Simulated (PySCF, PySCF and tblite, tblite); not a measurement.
# C5H12BN: a path driven as rotation about a bond, and NMR exchange, part 2 of 2

PySCF and tblite. Atoms count from 0.

### 7 Shieldings, start: PBE0/pcSseg-1 in chloroform

Job settings and geometry (Å):

```
{"job": {"kind": "nmr", "xc": "PBE0", "basis": "pcSseg-1", "solvent": "chloroform", "pop": false}, "charge": 0, "multiplicity": 1}
C      2.330311    -0.196770     1.215409
C      1.491101     0.730746     0.775631
B      0.316186     0.526322    -0.248004
C      0.390409     1.346553    -1.616392
N     -0.749785    -0.317662     0.028110
C     -0.909764    -1.054944     1.261622
C     -1.855455    -0.567023    -0.869334
H      2.236976    -1.230279     0.918604
H      3.158011     0.023105     1.874135
H      1.674025     1.752954     1.097711
H      1.274998     1.977175    -1.663179
H     -0.473748     1.996572    -1.747049
H      0.426129     0.685929    -2.481402
H     -0.106593    -0.807534     1.949452
H     -1.868495    -0.808181     1.729625
H     -0.894730    -2.133025     1.070797
H     -1.720665    -0.026755    -1.800155
H     -1.929633    -1.636644    -1.091406
H     -2.799081    -0.251288    -0.411636
```

Output:

```text
coarse grid: 15024 points
cycle   1  E = -276.9009299169  dE =  6.122e-01  |g| = 4.588e-01  |ddm| = 3.621e+00
cycle   2  E = -276.9015620681  dE = -6.322e-04  |g| = 4.634e-01  |ddm| = 8.410e-01
cycle   3  E = -276.9594399302  dE = -5.788e-02  |g| = 5.470e-02  |ddm| = 4.530e-01
cycle   4  E = -276.9599207121  dE = -4.808e-04  |g| = 3.275e-02  |ddm| = 5.606e-02
cycle   5  E = -276.9601823212  dE = -2.616e-04  |g| = 4.690e-03  |ddm| = 2.425e-02
cycle   6  E = -276.9601871256  dE = -4.804e-06  |g| = 1.596e-03  |ddm| = 4.259e-03
final grid: 142704 points
cycle   7  E = -276.9985388543  dE = -4.530e-05  |g| = 9.165e-03  |ddm| = 3.073e-02
cycle   8  E = -276.9985349411  dE =  3.913e-06  |g| = 1.017e-02  |ddm| = 1.493e-02
cycle   9  E = -276.9985599192  dE = -2.498e-05  |g| = 1.345e-03  |ddm| = 7.816e-03
cycle  10  E = -276.9985603081  dE = -3.888e-07  |g| = 2.000e-04  |ddm| = 9.687e-04
cycle  11  E = -276.9985603159  dE = -7.791e-09  |g| = 5.688e-05  |ddm| = 1.716e-04
cycle  12  E = -276.9985603166  dE = -7.242e-10  |g| = 2.056e-05  |ddm| = 5.639e-05
converged SCF energy = -276.9985603166

GIAO shielding tensors (ppm)
atom      isotropic    diamagn.    paramagn.     s11        s22        s33       span
  0 C       56.824     255.901    -199.078    -57.333     60.418    167.385    224.718
  1 C       32.178     261.343    -229.165    -95.204     25.241    166.497    261.701
  2 B       60.926     193.476    -132.549     32.366     44.332    106.082     73.716
  3 C      184.136     254.006     -69.870    178.390    184.621    189.395     11.005
  4 N      143.339     325.036    -181.697     30.143    178.651    221.224    191.082
  5 C      144.065     247.301    -103.236    124.051    125.460    182.684     58.634
  6 C      145.448     246.239    -100.791    124.379    129.189    182.777     58.398
  7 H       26.182      33.687      -7.505     22.421     25.775     30.351      7.930
  8 H       25.751      29.397      -3.646     22.885     25.408     28.961      6.077
  9 H       24.969      32.226      -7.257     21.774     25.494     27.639      5.865
 10 H       31.399      31.506      -0.107     27.100     29.789     37.308     10.208
 11 H       31.331      31.715      -0.384     26.820     30.026     37.146     10.325
 12 H       31.360      31.931      -0.571     27.103     30.049     36.928      9.825
 13 H       27.445      32.201      -4.756     21.985     29.020     31.330      9.345
 14 H       29.132      30.061      -0.929     25.391     26.719     35.287      9.896
 15 H       28.983      30.556      -1.573     25.539     26.452     34.959      9.420
 16 H       28.230      31.265      -3.035     22.950     29.697     32.041      9.091
 17 H       28.952      29.658      -0.706     25.231     26.599     35.026      9.795
 18 H       28.969      29.394      -0.424     25.362     26.462     35.084      9.722
```

Run time: 22 s. Hardware: 1 thread of Arm Neoverse V1, shared host; peak memory 1 GiB.

Key values: HOMO -6.94 eV, LUMO 0.03 eV; dipole 1.97 D.

### 8 Shieldings, saddle of leg 1: PBE0/pcSseg-1 in chloroform

Job settings and geometry (Å):

```
{"job": {"kind": "nmr", "xc": "PBE0", "basis": "pcSseg-1", "solvent": "chloroform", "pop": false}, "charge": 0, "multiplicity": 1}
C      2.458990    -0.663130     0.713799
C      1.920460     0.403114     0.124286
B      0.397469     0.524554    -0.172429
C     -0.160183     1.828818    -0.881150
N     -0.473602    -0.606018     0.211496
C     -1.430419    -0.319891     1.259281
C     -1.078612    -1.317602    -0.894509
H      1.833545    -1.490579     1.007177
H      3.514579    -0.755064     0.923828
H      2.584465     1.215692    -0.155134
H      0.187187     2.730971    -0.379739
H     -1.245176     1.874731    -0.939613
H      0.224090     1.885741    -1.899886
H     -0.919861     0.178956     2.081451
H     -2.263851     0.321009     0.926768
H     -1.851659    -1.259247     1.627108
H     -0.311323    -1.548902    -1.631619
H     -1.505556    -2.254874    -0.528042
H     -1.880543    -0.748279    -1.393072
```

Output:

```text
coarse grid: 15024 points
cycle   1  E = -276.8602287972  dE =  5.600e-01  |g| = 4.835e-01  |ddm| = 3.669e+00
cycle   2  E = -276.8514310292  dE =  8.798e-03  |g| = 5.296e-01  |ddm| = 1.060e+00
cycle   3  E = -276.9219922305  dE = -7.056e-02  |g| = 7.504e-02  |ddm| = 6.178e-01
cycle   4  E = -276.9230683436  dE = -1.076e-03  |g| = 2.907e-02  |ddm| = 8.060e-02
cycle   5  E = -276.9232651153  dE = -1.968e-04  |g| = 5.901e-03  |ddm| = 2.458e-02
cycle   6  E = -276.9232717974  dE = -6.682e-06  |g| = 2.796e-03  |ddm| = 6.149e-03
final grid: 142704 points
cycle   7  E = -276.9614380763  dE = -3.740e-05  |g| = 1.053e-02  |ddm| = 3.178e-02
cycle   8  E = -276.9614253780  dE =  1.270e-05  |g| = 1.296e-02  |ddm| = 2.101e-02
cycle   9  E = -276.9614650865  dE = -3.971e-05  |g| = 1.534e-03  |ddm| = 1.186e-02
cycle  10  E = -276.9614656475  dE = -5.609e-07  |g| = 1.909e-04  |ddm| = 1.215e-03
cycle  11  E = -276.9614656543  dE = -6.777e-09  |g| = 1.057e-04  |ddm| = 2.279e-04
cycle  12  E = -276.9614656568  dE = -2.548e-09  |g| = 2.476e-05  |ddm| = 1.029e-04
cycle  13  E = -276.9614656569  dE = -1.412e-10  |g| = 5.477e-06  |ddm| = 3.001e-05
converged SCF energy = -276.9614656569

GIAO shielding tensors (ppm)
atom      isotropic    diamagn.    paramagn.     s11        s22        s33       span
  0 C       35.845     255.270    -219.426    -87.155     24.240    170.448    257.602
  1 C       38.578     260.022    -221.443    -81.345     27.361    169.719    251.064
  2 B       31.878     191.738    -159.860    -27.970     23.782     99.824    127.794
  3 C      181.222     255.570     -74.348    155.451    190.324    197.892     42.442
  4 N      239.293     325.352     -86.059    183.386    237.901    296.594    113.208
  5 C      147.428     247.170     -99.743    118.145    138.702    185.435     67.290
  6 C      147.437     247.243     -99.806    118.480    138.229    185.602     67.122
  7 H       24.431      33.615      -9.184     21.088     23.538     28.666      7.578
  8 H       25.099      28.592      -3.493     22.860     24.725     27.713      4.853
  9 H       24.779      32.146      -7.367     21.208     24.579     28.550      7.342
 10 H       31.095      31.138      -0.044     27.375     28.839     37.070      9.694
 11 H       30.616      32.871      -2.256     25.830     31.541     34.476      8.646
 12 H       31.272      31.043       0.229     27.551     28.900     37.365      9.815
 13 H       29.378      31.244      -1.865     24.899     27.026     36.211     11.312
 14 H       29.376      30.677      -1.301     24.751     28.202     35.177     10.426
 15 H       29.105      30.241      -1.136     24.684     27.121     35.510     10.826
 16 H       29.386      31.316      -1.931     24.956     27.010     36.190     11.234
 17 H       29.117      30.268      -1.151     24.705     27.106     35.540     10.836
 18 H       29.400      30.741      -1.341     24.747     28.261     35.193     10.446
```

Wall time 23 s (1 thread of Arm Neoverse V1, shared host); peak memory 0.95 GiB.

Key values: HOMO -5.71 eV, LUMO -1.38 eV; dipole 0.14 D.

### 9 Kinetics and line shapes

Job settings and geometry (Å):

```
{"job": {"smiles": "C=CB(C)N(C)C", "charge": 0, "mult": 1, "motion": "rotation", "what": "aminoborane", "atoms": [2, 4], "drives": [{"terms": [["t", [1, 2, 4, 5], 0.25], ["t", [1, 2, 4, 6], 0.25], ["t", [3, 2, 4, 5], 0.25], ["t", [3, 2, 4, 6], 0.25]], "by": 180, "n": 12}], "flip": [2, 4], "study": "path", "level": {"kind": "nmr", "xc": "PBE0", "basis": "pcSseg-1", "solvent": "chloroform"}, "fields": [300, 600, 700], "first": 5, "seed": 874, "kind": "path"}, "charge": 0, "multiplicity": 1}
C      2.330311    -0.196770     1.215409
C      1.491101     0.730746     0.775631
B      0.316186     0.526322    -0.248004
C      0.390409     1.346553    -1.616392
N     -0.749785    -0.317662     0.028110
C     -0.909764    -1.054944     1.261622
C     -1.855455    -0.567023    -0.869334
H      2.236976    -1.230279     0.918604
H      3.158011     0.023105     1.874135
H      1.674025     1.752954     1.097711
H      1.274998     1.977175    -1.663179
H     -0.473748     1.996572    -1.747049
H      0.426129     0.685929    -2.481402
H     -0.106593    -0.807534     1.949452
H     -1.868495    -0.808181     1.729625
H     -0.894730    -2.133025     1.070797
H     -1.720665    -0.026755    -1.800155
H     -1.929633    -1.636644    -1.091406
H     -2.799081    -0.251288    -0.411636
```

Output:

```text
stationary points (kcal/mol above the start)
  n  kind          group   xTB      DFT    lowest mode
  0  minimum      C1       0.00     0.00      80.1
  1  saddle       C1      23.38    23.24    -161.7
  2  minimum      C1       0.00     0.00      78.0

GFN2-xTB energies: T/K, barrier G, reaction G (kcal/mol), k forward, k back (1/s)
 150.00    21.66    -0.01   8.72e-20   8.41e-20
 200.00    21.68    -0.01    8.5e-12   8.26e-12
 250.00    21.72    -0.01   5.38e-07   5.25e-07
 298.15    21.77    -0.01   0.000686   0.000671
 350.00    21.84    -0.01      0.169      0.166
 400.00    21.91    -0.01       8.88       8.73
 500.00    22.09    -0.01    2.3e+03   2.27e+03

PBE0/pcSseg-1 + D3(BJ), IEF-PCM chloroform energies: T/K, barrier G, reaction G (kcal/mol), k forward, k back (1/s)
 150.00    21.52    -0.01   1.37e-19   1.32e-19
 200.00    21.54    -0.01    1.2e-11   1.16e-11
 250.00    21.58    -0.01   7.07e-07   6.88e-07
 298.15    21.63    -0.01   0.000862   0.000843
 350.00    21.70    -0.01      0.205      0.201
 400.00    21.78    -0.01       10.5       10.3
 500.00    21.96    -0.01   2.63e+03   2.59e+03
```

Barriers by level (kcal/mol; entropies in cal/(mol K)). Zero-point and thermal terms come from xTB in every row. ΔG‡ leaves symmetry out; the rate counts one path; effective ΔG‡, where given, is the barrier that would give that rate by Eyring's equation alone:

```tsv
level	ΔE‡	with zero-point	ΔH‡	ΔS‡	ΔG‡ (298 K)	ΔE of reaction	k at 298 K (1/s)	effective ΔG‡
GFN2-xTB	23.38	21.68	21.54	-0.8	21.77	0.00	0.00069	21.77
PBE0/pcSseg-1 + D3(BJ), IEF-PCM chloroform	23.24	21.55	21.40	-0.8	21.63	0.00	0.00086	21.63
```

Sites that the driver pairs across this motion, and where their lines would merge (no couplings; faster rotations or exchange between molecules can average them sooner):

```tsv
nucleus	sites: shielding (ppm)	proton frequency (MHz)	spread (Hz)	coalescence (K)	lines at 298 K
13C	C5: 144.1; C6: 145.4	300	104	450	2
13C	C5: 144.1; C6: 145.4	600	209	464	2
13C	C5: 144.1; C6: 145.4	700	244	467	2
1H	H13, H14, H15: 28.52; H16, H17, H18: 28.72	300	59	440	2
1H	H13, H14, H15: 28.52; H16, H17, H18: 28.72	600	118	453	2
1H	H13, H14, H15: 28.52; H16, H17, H18: 28.72	700	138	456	2
```

### 10 Outcome

The summary covers parts 1 to 2.

| quantity | value |
| --- | --- |
| barrier (PBE0/pcSseg-1 + D3(BJ), IEF-PCM chloroform) | ΔE‡ 23.2, ΔG‡(298 K) 21.6 kcal/mol |
| barrier (GFN2-xTB) | ΔE‡ 23.4 kcal/mol |
| rate at 298 K | 0.00086 s⁻¹ |
| end of the path | the start, renumbered or mirrored |
| coalescence of 13C C5 | 467 K at 700 MHz |

What this shows: The barrier is 23.2 kcal/mol at the DFT level (xTB: 23.4); with thermal terms and the count of paths the DFT value gives a rate of 0.00086 s⁻¹ at 298 K. An error of 1.4 kcal/mol changes that rate tenfold. The 13C lines of C5 and its partners, 244 Hz apart at 700 MHz, merge at 467 K, so by this path alone the exchange at 298 K is slow for them; other paths were not followed.
